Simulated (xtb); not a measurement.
# GFN0-xTB run of C2H8GeSSi (SMILES [GeH3][S][SiH]1CC1)

Aim: the vertical singlet–triplet gap of C2H8GeSSi at GFN0-xTB, from 2 runs. 

The calculation is run with xtb 6.7.1.

20 further runs of the same task are left out: 20 set aside as unsound or not needed.

## Step 1: The molecule

C2H8GeSSi has 13 atoms, charge 0, and is taken as a singlet. SMILES: `[GeH3][S][SiH]1CC1`. Geometry: a GFN2-xTB relaxation, a rough one for these elements and not checked as a minimum. This is one conformer, not always the lowest.

Bond lengths: Ge1–S2 2.193 Å, S2–Si3 2.158 Å, Si3–C4 1.881 Å, Si3–C5 1.877 Å, C4–C5 1.542 Å, Ge1–H6 1.498 Å, Ge1–H7 1.504 Å, Ge1–H8 1.502 Å, Si3–H9 1.450 Å, C4–H10 1.080 Å, C4–H11 1.082 Å, C5–H12 1.079 Å, C5–H13 1.081 Å. Some angles: Ge1–S2–Si3 98.3°, S2–Si3–C4 118.0°, S2–Si3–C5 115.5°, C4–Si3–C5 48.5°, Si3–C4–C5 65.6°, Si3–C5–C4 65.9°, S2–Ge1–H6 107.2°, S2–Ge1–H7 111.1°, S2–Ge1–H8 111.5°, S2–Si3–H9 112.9°.

## Step 2: Energy and forces at GFN0-xTB

File mol.xyz:

```xyz
13

Ge    -1.947680     1.085860     1.398800
S      0.227950     1.358240     1.353590
Si     0.601290     0.546170    -0.610690
C      0.561380    -1.323200    -0.816890
C      1.978670    -0.724530    -0.710890
H     -2.423490     1.550130     2.741200
H     -2.616390     1.899700     0.325700
H     -2.326170    -0.354480     1.200700
H      0.255140     1.465630    -1.677360
H      0.308300    -1.757430    -1.772680
H      0.258610    -1.961070     0.003210
H      2.579490    -0.789670    -1.604590
H      2.542890    -0.995330     0.169910
```

Launch:

```bash
$ xtb mol.xyz --gfn 0 --grad --chrg 0 --uhf 0 -P 1 > xtb.out 2> xtb.err
```

Log, cut to the lines that bear on the results:

```text
* xtb version 6.7.1
[...]
          :  # basis functions                  54          :
[...]
          :  # electrons                        30          :
[...]
 Zeroth order Hamiltonian       ...        0 min,  0.001 sec ( 10.147%)
[...]
         ::                     SUMMARY                     ::
         :::::::::::::::::::::::::::::::::::::::::::::::::::::
         :: total energy             -15.855760540647 Eh    ::
         :: gradient norm              0.033018664799 Eh/a0 ::
         :: HOMO-LUMO gap              3.876218761899 eV    ::
         ::.................................................::
         :: H0 energy                -15.904676009214 Eh    ::
         :: repulsion energy           0.177102159970 Eh    ::
         :: electrostat energy        -0.124183059572 Eh    ::
         :: -> Gsolv                   0.000000000000 Eh    ::
         ::    -> Gsasa                0.000000000000 Eh    ::
         ::    -> Gshift               0.000000000000 Eh    ::
         :: dispersion energy         -0.004003631831 Eh    ::
         :: short-range corr.          0.000000000000 Eh    ::
         :: add. restraining           0.000000000000 Eh    ::
         :: total charge              -0.000000000000 e     ::
         :::::::::::::::::::::::::::::::::::::::::::::::::::::
[...]
        15        2.0000           -0.3877427             -10.5510 (HOMO)
        16                         -0.2452943              -6.6748 (LUMO)
[...]
     #   Z          covCN         q      C6AA      α(0)
     1  32 Ge       3.748     0.604   174.422    23.552
     2  16 S        1.765    -0.315   151.977    20.786
     3  14 Si       3.595     0.500   138.179    21.794
     4   6 C        3.702    -0.380    32.273     8.217
     5   6 C        3.703    -0.361    31.720     8.146
     6   1 H        0.938    -0.137     7.042     4.149
     7   1 H        0.937    -0.147     7.537     4.292
     8   1 H        0.937    -0.147     7.550     4.296
     9   1 H        0.922    -0.123     6.428     3.965
    10   1 H        0.926     0.126     1.567     1.958
    11   1 H        0.925     0.127     1.555     1.950
    12   1 H        0.926     0.123     1.588     1.971
    13   1 H        0.926     0.130     1.539     1.940
[...]
     #   Z sym  total        # sym  WBO       # sym  WBO       # sym  WBO
 ---------------------------------------------------------------------------
     1  32 Ge   4.010 --     2 S    1.166     6 H    0.901     7 H    0.900
                             8 H    0.900     3 Si   0.118
     2  16 S    2.241 --     1 Ge   1.166     3 Si   0.916
     3  14 Si   3.885 --     5 C    0.942     4 C    0.934     2 S    0.916
                             9 H    0.871     1 Ge   0.118
     4   6 C    3.887 --     5 C    0.978    10 H    0.964    11 H    0.963
                             3 Si   0.934
     5   6 C    3.887 --     4 C    0.978    13 H    0.964    12 H    0.963
                             3 Si   0.942
     6   1 H    0.970 --     1 Ge   0.901
     7   1 H    0.969 --     1 Ge   0.900
     8   1 H    0.969 --     1 Ge   0.900
     9   1 H    0.945 --     3 Si   0.871
[...]
          | TOTAL ENERGY              -15.855760540647 Eh   |
          | GRADIENT NORM               0.033018664799 Eh/α |
          | HOMO-LUMO GAP               3.876218761899 eV   |
           -------------------------------------------------
[...]
```

Standard error:

```text
normal termination of xtb
```

It took 0.042 s on 1 thread of Intel Xeon Platinum 8259CL at 2.50GHz (Skylake/Cascade Lake), shared host.

## Step 3: The triplet at the same level

File struc.xyz:

```xyz
13

Ge    -1.94768     1.08586     1.39880
S      0.22795     1.35824     1.35359
Si     0.60129     0.54617    -0.61069
C      0.56138    -1.32320    -0.81689
C      1.97867    -0.72453    -0.71089
H     -2.42349     1.55013     2.74120
H     -2.61639     1.89970     0.32570
H     -2.32617    -0.35448     1.20070
H      0.25514     1.46563    -1.67736
H      0.30830    -1.75743    -1.77268
H      0.25861    -1.96107     0.00321
H      2.57949    -0.78967    -1.60459
H      2.54289    -0.99533     0.16991
```

Launch:

```bash
$ xtb struc.xyz -c 0 -u 2 --grad --gfn 0 > xtb.out 2> xtb.err
```

Log, cut to the lines that bear on the results:

```text
* xtb version 6.7.1
[...]
          :  # basis functions                  54          :
[...]
          :  # electrons                        30          :
[...]
 Zeroth order Hamiltonian       ...        0 min,  0.001 sec (  9.744%)
[...]
         ::                     SUMMARY                     ::
         :::::::::::::::::::::::::::::::::::::::::::::::::::::
         :: total energy             -15.713312154805 Eh    ::
         :: gradient norm              0.132765234687 Eh/a0 ::
         :: HOMO-LUMO gap              0.567478026602 eV    ::
         ::.................................................::
         :: H0 energy                -15.762227623373 Eh    ::
         :: repulsion energy           0.177102159970 Eh    ::
         :: electrostat energy        -0.124183059572 Eh    ::
         :: -> Gsolv                   0.000000000000 Eh    ::
         ::    -> Gsasa                0.000000000000 Eh    ::
         ::    -> Gshift               0.000000000000 Eh    ::
         :: dispersion energy         -0.004003631831 Eh    ::
         :: short-range corr.          0.000000000000 Eh    ::
         :: add. restraining           0.000000000000 Eh    ::
         :: total charge              -0.000000000000 e     ::
         :::::::::::::::::::::::::::::::::::::::::::::::::::::
[...]
        16        1.0000           -0.2452943              -6.6748 (HOMO)
        17        0.0000           -0.2244399              -6.1073 (LUMO)
[...]
          | TOTAL ENERGY              -15.713312154805 Eh   |
          | GRADIENT NORM               0.132765234687 Eh/α |
          | HOMO-LUMO GAP               0.567478026602 eV   |
           -------------------------------------------------
[...]
```

Standard error:

```text
normal termination of xtb
```

Wall time 0.038 s (1 thread of Intel Xeon Platinum 8259CL at 2.50GHz (Skylake/Cascade Lake), shared host).

## Step 4: Summary of results

Level: GFN0-xTB.

```
                                        quantity          value
                           singlet: total energy   -15.85576 Eh
                          singlet: dipole moment         2.18 D
                            singlet: HOMO energy      -10.55 eV
                            singlet: LUMO energy       -6.67 eV
                          singlet: HOMO–LUMO gap        3.88 eV
                      singlet: dispersion energy  -10.51 kJ/mol
               singlet: largest force on an atom     0.765 eV/Å
         singlet: mean polarisability (D4 model)    107.0 bohr³
                           triplet: total energy   -15.71331 Eh
                          triplet: dipole moment         4.22 D
            triplet: HOMO energy (partly filled)       -6.67 eV
                            triplet: LUMO energy       -6.11 eV
                      triplet: dispersion energy  -10.51 kJ/mol
               triplet: largest force on an atom     5.576 eV/Å
         triplet: mean polarisability (D4 model)    107.0 bohr³
vertical energy of the triplet above the singlet       3.876 eV
```

**Reading.** The method runs without spin polarisation, so open shells lack the exchange term that lowers high spin: such gaps come out too high and can have the wrong sign. The largest force (singlet) is 0.76 eV/Å: the shape isn't a stationary point for this species at this level. At this shape the triplet lies 3.88 eV (374 kJ/mol) above the singlet.
